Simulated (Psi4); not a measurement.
**triplet BeH2O2: levels of theory compared**

Wanted: a comparison of 3 runs (U-wB97X/def2-TZVP, UB2PLYP/def2-TZVP, UM06-2X/def2-TZVP) of triplet BeH2O2. 

The results are computed with Psi4 1.11.

### Step 1. The system as given

BeH2O2 has 5 atoms, charge 0, and is taken as a triplet. SMILES of the parent species: `[OH][Be][OH]`. Geometry: a GFN2-xTB relaxation, a rough one for these elements and not checked as a minimum. That shape belongs to the parent species and isn't relaxed for this state.

Bond lengths: Be1–O2 1.385 Å, Be1–O4 1.384 Å, O2–H3 0.939 Å, O4–H5 0.939 Å. Angles: O2–Be1–O4 179.6°, Be1–O2–H3 178.5°, Be1–O4–H5 178.3°.

### Step 2. The energy at U-wB97X/def2-TZVP (run 1)

input.json

```json
{
 "schema_name": "qcschema_input",
 "schema_version": 1,
 "molecule": {
  "schema_name": "qcschema_molecule",
  "schema_version": 2,
  "symbols": ["Be", "O", "H", "O", "H"],
  "geometry": [0.0048188, -0.00888171, 0.00309915, -0.33572874, 0.77206651, 2.47767661, -0.58607966, 1.34168665, 4.1399553, 0.35092214, -0.80468318, -2.46488317, 0.56606746, -1.30018827, -4.1558479],
  "molecular_charge": 0,
  "molecular_multiplicity": 3,
  "fix_symmetry": "c1",
  "fix_com": true,
  "fix_orientation": true
 },
 "driver": "energy",
 "model": {
  "method": "wb97x",
  "basis": "def2-TZVP"
 },
 "keywords": {
  "reference": "uks",
  "puream": true,
  "e_convergence": 1e-09,
  "d_convergence": 1e-08,
  "scf_type": "pk",
  "dft_radial_points": 99,
  "dft_spherical_points": 590,
  "maxiter": 200,
  "scf_properties": ["LOWDIN_CHARGES", "DIPOLE", "MULLIKEN_CHARGES"]
 }
}
```

Launch:

```
$ psi4 --qcschema input.json -n 1 --memory 1600MB
```

stdout:

```text
Psi4 1.11 release

   => Loading Basis Set <=

    Name: DEF2-TZVP
    Role: ORBITAL
    Keyword: BASIS

         ---------------------------------------------------------
                                   SCF
                              UKS Reference
                        1 Threads,   1525 MiB Core
         ---------------------------------------------------------

  ==> Geometry <==

    Molecular point group: c1
    Full point group: C1

    Geometry (in Bohr), charge = 0, multiplicity = 3:

[... 144 lines left out ...]
   @UKS iter   3:  -166.25189754299694   -1.64712e-01   3.59301e-04 DIIS/ADIIS
[... 6 lines left out ...]
   @UKS iter  10:  -166.25329710298058   -6.79815e-08   1.17055e-06 DIIS
[... 6 lines left out ...]
   @UKS iter  17:  -166.25329646784698    2.43386e-09   1.06208e-07 DIIS
[... 14 lines left out ...]
   @S^2 Observed:                2.018906089E+00
[... 49 lines left out ...]
    Two-Electron Energy =                 123.8096850767718422
[... 29 lines left out ...]
 Dipole Z            :         -0.0933795            0.0988515            0.0054720
[... 2 lines left out ...]
 ------------------------------------------------------------------------------------
  Mulliken Charges: (a.u.)
   Center  Symbol    Alpha    Beta     Spin     Total
       1    BE     2.38814  1.71913  0.66902 -0.10727
       2     O     4.41662  3.82935  0.58727 -0.24598
       3     H     0.38690  0.31628  0.07062  0.29682
       4     O     4.41673  3.81949  0.59725 -0.23622
       5     H     0.39160  0.31576  0.07584  0.29265

   Total alpha = 12.00000, Total beta = 10.00000, Total charge = -0.00000

  Lowdin Charges: (a.u.)
   Center  Symbol    Alpha    Beta     Spin     Total
       1    BE     2.64699  1.86302  0.78396 -0.51001
       2     O     4.20837  3.67969  0.52868  0.11194
       3     H     0.46537  0.39378  0.07160  0.14085
       4     O     4.21098  3.67029  0.54069  0.11873
       5     H     0.46829  0.39322  0.07507  0.13849

  Total alpha = 12.00000, Total beta = 10.00000, Total charge = -0.00000

	total time  =         37 seconds =       0.62 minutes

    Psi4 run time: 0:00:36.96
```

The result, in JSON:

```text
{
 "driver": "energy",
 "model": {
  "method": "wb97x",
  "basis": "def2-TZVP"
 },
 "success": true,
 "return_result": -166.2532964658941,
 "properties": {
  "calcinfo_nbasis": 93,
  "calcinfo_nmo": 93,
  "calcinfo_nalpha": 12,
  "calcinfo_nbeta": 10,
  "calcinfo_natom": 5,
  "nuclear_repulsion_energy": 49.921347738365924,
  "return_energy": -166.2532964658941,
  "scf_one_electron_energy": -325.31115873614607,
  "scf_two_electron_energy": 123.80968507677184,
  "scf_xc_energy": -14.673170544885776,
  "scf_dipole_moment": [-0.0036535013852799503, 0.0035441679259740066, 0.005471998627485153],
  "scf_total_energy": -166.2532964658941,
  "scf_iterations": 20
 }
}
```

Wall time 39 s (1 thread of Intel Xeon Platinum 8488C (Sapphire Rapids), shared host); peak memory 1 GiB.

### Step 3. A single-point energy at UB2PLYP/def2-TZVP (density fitting for correlation) (run 2)

beh2o2.dat

```
memory 1600 mb

molecule {
  0 3
  Be     0.002550    -0.004700     0.001640
  O     -0.177660     0.408560     1.311130
  H     -0.310140     0.709990     2.190770
  O      0.185700    -0.425820    -1.304360
  H      0.299550    -0.688030    -2.199180
  units angstrom
  symmetry c1
}

set reference uks
set puream true
set e_convergence 1e-09
set d_convergence 1e-08
set scf_type pk
set dft_radial_points 99
set dft_spherical_points 590
set num_frozen_docc 2
set maxiter 200

E, wfn = energy("b2plyp/def2-TZVP", return_wfn=True)
```

Launch:

```
$ psi4 beh2o2.dat beh2o2.out -n 1
```

beh2o2.out:

```text
Psi4 1.11 release

   => Loading Basis Set <=

    Name: DEF2-TZVP
    Role: ORBITAL
    Keyword: BASIS

         ---------------------------------------------------------
                                   SCF
                              UKS Reference
                        1 Threads,   1525 MiB Core
         ---------------------------------------------------------

  ==> Geometry <==

    Molecular point group: c1
    Full point group: C1

    Geometry (in Angstrom), charge = 0, multiplicity = 3:

[... 144 lines left out ...]
   @UKS iter SAD:  -165.25544333101880   -1.65255e+02   0.00000e+00
[... 6 lines left out ...]
   @UKS iter   7:  -166.03165548384604   -2.65237e-05   1.08949e-05 DIIS
[... 6 lines left out ...]
   @UKS iter  14:  -166.03165428676303   -1.07150e-11   9.48198e-09 DIIS
[... 48 lines left out ...]
    Final Occupation by Irrep:
[... 15 lines left out ...]
    VV10 Nonlocal Energy =                  0.0000000000000000
[... 59 lines left out ...]
	 Same-Spin Energy          =      -0.1683485422044770 [Eh]
[... 11 lines left out ...]
	 SCS Total Energy          =    -166.6786980502579070 [Eh]
[... 2 lines left out ...]
    B2PLYP Energy Summary
    ---------------------
    DFT Reference Energy                  =  -166.0316542867630289
    Scaled MP2 Correlation                =    -0.1784128125162190
    @Final double-hybrid DFT total energy =  -166.2100670992792573

	total time  =          0 seconds =       0.00 minutes

    Psi4 run time: 0:00:21.00
```

Run time: 23 s. Hardware: 1 thread of Intel Xeon Platinum 8488C (Sapphire Rapids), shared host; peak memory 0.93 GiB.

### Step 4. Energy and forces at UM06-2X/def2-TZVP (run 3)

job.py

```python
import psi4

psi4.set_memory(1600000000)
psi4.set_num_threads(1)
psi4.set_output_file('output.dat', False)

geom = psi4.geometry("""
0 3
Be     0.00481880    -0.00888171     0.00309915
O     -0.33572874     0.77206651     2.47767661
H     -0.58607966     1.34168665     4.13995530
O      0.35092214    -0.80468318    -2.46488317
H      0.56606746    -1.30018827    -4.15584790
units bohr
symmetry c1
""")

psi4.set_options({
    'reference': 'uks',
    'puream': True,
    'e_convergence': 1e-09,
    'd_convergence': 1e-08,
    'scf_type': 'pk',
    'dft_radial_points': 99,
    'dft_spherical_points': 590,
    'maxiter': 200,
})

result, w = psi4.gradient("m06-2x/def2-TZVP", molecule=geom, return_wfn=True)
psi4.oeprop(w, "QUADRUPOLE", "MULLIKEN_CHARGES", "DIPOLE")
print('gradient / Eh bohr^-1')
print(result.np.round(6))
print(f'energy = {w.energy():.10f} Eh')
for k, v in sorted(psi4.core.scalar_variables().items()):
    print(f'{k:45s} {v:18.10f}')
```

Launch:

```
$ python job.py
```

output.dat:

```text
Psi4 1.11 release

gradient() will perform analytic gradient computation.

   => Loading Basis Set <=

    Name: DEF2-TZVP
    Role: ORBITAL
    Keyword: BASIS

         ---------------------------------------------------------
                                   SCF
                              UKS Reference
                        1 Threads,   1525 MiB Core
         ---------------------------------------------------------

  ==> Geometry <==

    Molecular point group: c1
    Full point group: C1

    Geometry (in Bohr), charge = 0, multiplicity = 3:

[... 88 lines left out ...]
    Weights Tolerance      =       1.00E-15
[... 54 lines left out ...]
   @UKS iter   5:  -166.23884381893401   -1.96213e-05   2.72090e-04 DIIS/ADIIS
[... 6 lines left out ...]
   @UKS iter  12:  -166.23918887430517    1.00834e-06   1.28645e-06 DIIS
[... 6 lines left out ...]
  Energy and wave function converged.
[... 54 lines left out ...]
  @UKS Final Energy:  -166.23918885557822
[... 9 lines left out ...]
    Total Energy =                       -166.2391888555782202
[... 144 lines left out ...]
 Dipole Z            :          0.0180676           -0.0118925            0.0061751
[... 2 lines left out ...]
 L = 2.  Multiply by 1.3450342976 to convert [e a0^2] to [Debye ang]
 Quadrupole XX       :        -20.4208936            2.5502430          -17.8706506
 Quadrupole XY       :          5.6883172           -5.8538110           -0.1654939
 Quadrupole XZ       :         17.0092397          -18.3537832           -1.3445435
[... 5 lines of this table left out ...]
 Traceless ZZ        :        -76.9356229           82.7550722            5.8194493

 ------------------------------------------------------------------------------------
  Mulliken Charges: (a.u.)
   Center  Symbol    Alpha    Beta     Spin     Total
       1    BE     2.53140  1.78716  0.74424 -0.31855
       2     O     4.33208  3.79015  0.54193 -0.12223
       3     H     0.40179  0.31684  0.08495  0.28137
       4     O     4.33177  3.78914  0.54263 -0.12090
       5     H     0.40297  0.31672  0.08625  0.28032

   Total alpha = 12.00000, Total beta = 10.00000, Total charge = -0.00000
```

On the terminal:

```text
gradient / Eh bohr^-1
[[ 5.7700e-04 -1.4580e-03  9.0000e-06]
 [ 1.0740e-03 -2.5080e-03 -1.3691e-02]
 [ 5.0880e-03 -1.1566e-02 -3.2658e-02]
 [-2.6570e-03  6.0910e-03  1.2868e-02]
 [-4.0730e-03  9.4220e-03  3.3481e-02]]
energy = -166.2391888556 Eh
CURRENT ENERGY                                   -166.2391888556
CURRENT REFERENCE ENERGY                         -166.2391888556
DD SOLVATION ENERGY                                 0.0000000000
DFT FUNCTIONAL TOTAL ENERGY                      -166.2391888556
DFT TOTAL ENERGY                                 -166.2391888556
DFT VV10 ENERGY                                     0.0000000000
DFT XC ENERGY                                      -9.9463677206
GRID ELECTRONS ALPHA                               12.0000000529
GRID ELECTRONS BETA                                 9.9999999985
GRID ELECTRONS TOTAL                               22.0000000513
NUCLEAR REPULSION ENERGY                           49.9213477384
ONE-ELECTRON ENERGY                              -325.2543911820
PCM POLARIZATION ENERGY                             0.0000000000
PE ENERGY                                           0.0000000000
SCF ITERATION ENERGY                             -166.2391888556
SCF ITERATIONS                                     18.0000000000
SCF TOTAL ENERGY                                 -166.2391888556
TWO-ELECTRON ENERGY                               119.0402223087
XC GRID RADIAL POINTS                              99.0000000000
XC GRID SPHERICAL POINTS                          590.0000000000
XC GRID TOTAL POINTS                           282419.0000000000
```

Wall time 46 s (1 thread of Intel Xeon Platinum 8488C (Sapphire Rapids), shared host); peak memory 0.84 GiB.

### Step 5. The series

```tsv
run	level	frozen core orbitals	fitting correlation	task	energy (Eh)	dipole moment (D)	HOMO energy (eV)	⟨S²⟩	wall time
1	U-wB97X/def2-TZVP	0	–	energy	-166.253296	0.02	-3.80	2.019	39 s
2	UB2PLYP/def2-TZVP (density fitting for correlation)	2	density fitting	energy	-166.210067	–	-2.97	2.036	23 s
3	UM06-2X/def2-TZVP	0	–	gradient	-166.239189	0.02	-3.27	2.020	46 s
```

### Step 6. Summary of results

```
                                 quantity          value
                      run 3: total energy  -166.23919 Eh
                     run 3: dipole moment         0.02 D
run 3: HOMO energy (highest over α and β)       -3.27 eV
                              run 3: ⟨S²⟩          2.020
          run 3: largest force on an atom     1.801 eV/Å
```

In words: Totals of different functionals can't be ranked against each other. All runs together took 1.8 min, the longest 46 s.
